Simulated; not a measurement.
What does this script print? It uses the Python package of the program (0.2.0).

`md.py`
```python
import logging
import sys

import dft as az
import numpy as np

logging.basicConfig(stream=sys.stdout, format="%(levelname)s:%(name)s:%(message)s")
log = logging.getLogger("ch4fsbsi")
log.setLevel(logging.INFO)

GEOMETRY = """
F    -1.42660   -1.10810    0.16350
C    -0.41720   -0.39320    0.72470
Si    0.08900    1.06520   -0.29650
Sb    1.56640   -1.06870    0.01270
H    -0.50310   -0.20070    1.79570
H    -0.59160    1.19310   -1.56490
H     0.56770    2.20620    0.54950
H     0.80760   -1.75100   -1.44040
"""


def main() -> None:
    mol = az.Crystal.molecule()
    for line in GEOMETRY.strip().splitlines():
        symbol, *xyz = line.split()
        mol = mol.atom(symbol, [float(v) for v in xyz])

    setup = (
        mol.calculation()
        .basis(gaussian="def2-SVP")
        .functional("b3lyp")
        .scf(lower_state_search="light")
        .md("nve", timestep=0.5, steps=40, temperature=500, initial_velocities="maxwell_boltzmann", seed=49)
    )
    frames = []
    setup.session().plan().execute(on_event=lambda e: frames.append(e["data"]) if e["event"] == "md_step" else None)
    log.info("t (fs)   E_pot (eV)      E_kin (eV)   T (K)   d(0-1) (A)")
    for f in frames[::3]:
        xyz = np.array(f["positions_ang"])
        log.info(f"{f['time_fs']:6.2f} {f['lagrangian_ev']:14.5f} {f['e_kin_ev']:10.5f} {f['temperature_k']:8.1f} {np.linalg.norm(xyz[0] - xyz[1]):9.4f}")
    kept = np.array([f["conserved_ev"] for f in frames])
    log.info(f"conserved energy moves by at most {1000 * np.ptp(kept):.3f} meV")
    symbols = [site.symbol for site in mol.cartesian_sites]
    with open("last_frame.xyz", "w") as handle:
        handle.write(f"{len(symbols)}\nt = {frames[-1]['time_fs']} fs\n")
        handle.writelines("{:2s} {:10.5f} {:10.5f} {:10.5f}\n".format(s, *xyz) for s, xyz in zip(symbols, frames[-1]["positions_ang"]))


if __name__ == "__main__":
    main()
```

Running `python md.py` prints:
```text
INFO:ch4fsbsi:t (fs)   E_pot (eV)      E_kin (eV)   T (K)   d(0-1) (A)
INFO:ch4fsbsi:  0.00   -18229.77934    0.38778    500.0    1.3583
INFO:ch4fsbsi:  1.50   -18229.78214    0.39061    503.7    1.3359
INFO:ch4fsbsi:  3.00   -18229.71597    0.32509    419.2    1.3168
INFO:ch4fsbsi:  4.50   -18229.65916    0.26864    346.4    1.3036
INFO:ch4fsbsi:  6.00   -18229.66068    0.26999    348.1    1.2982
INFO:ch4fsbsi:  7.50   -18229.70118    0.31007    399.8    1.3014
INFO:ch4fsbsi:  9.00   -18229.72636    0.33492    431.8    1.3127
INFO:ch4fsbsi: 10.50   -18229.70070    0.30955    399.1    1.3305
INFO:ch4fsbsi: 12.00   -18229.66963    0.27910    359.9    1.3525
INFO:ch4fsbsi: 13.50   -18229.70169    0.31066    400.6    1.3762
INFO:ch4fsbsi: 15.00   -18229.73595    0.34422    443.8    1.3993
INFO:ch4fsbsi: 16.50   -18229.68300    0.29162    376.0    1.4201
INFO:ch4fsbsi: 18.00   -18229.57793    0.18731    241.5    1.4371
INFO:ch4fsbsi: 19.50   -18229.51528    0.12495    161.1    1.4493
INFO:ch4fsbsi:conserved energy moves by at most 1.396 meV
```

`last_frame.xyz`, as written:
```text
8
t = 20.0 fs
F    -1.47775   -1.14782    0.14913
C    -0.43600   -0.35572    0.77848
Si    0.11787    1.10950   -0.27800
Sb    1.57424   -1.07707    0.00968
H    -0.41511   -0.42601    1.87319
H    -0.58527    1.03266   -1.70222
H     0.01999    2.50885    0.07151
H     0.69716   -1.58913   -1.42277
```

These settings explore the input space; basis and method may be short of convergence. The trajectory is only some femtoseconds long, so its temperature is not equilibrated; where the script doesn't relax first, it starts from a rough generated geometry. def2 sets replace the cores of elements past krypton by effective core potentials. b3lyp holds the VWN-RPA fit, as in Gaussian; the form of ORCA and Turbomole is b3lyp5. The temperature counts the internal degrees of freedom alone. It ran for 3.7 min on 1 thread of Arm Neoverse V1 (shared host), peak memory 0.27 GiB.

(Lines on the test bed's own set-up are left out of the output.)
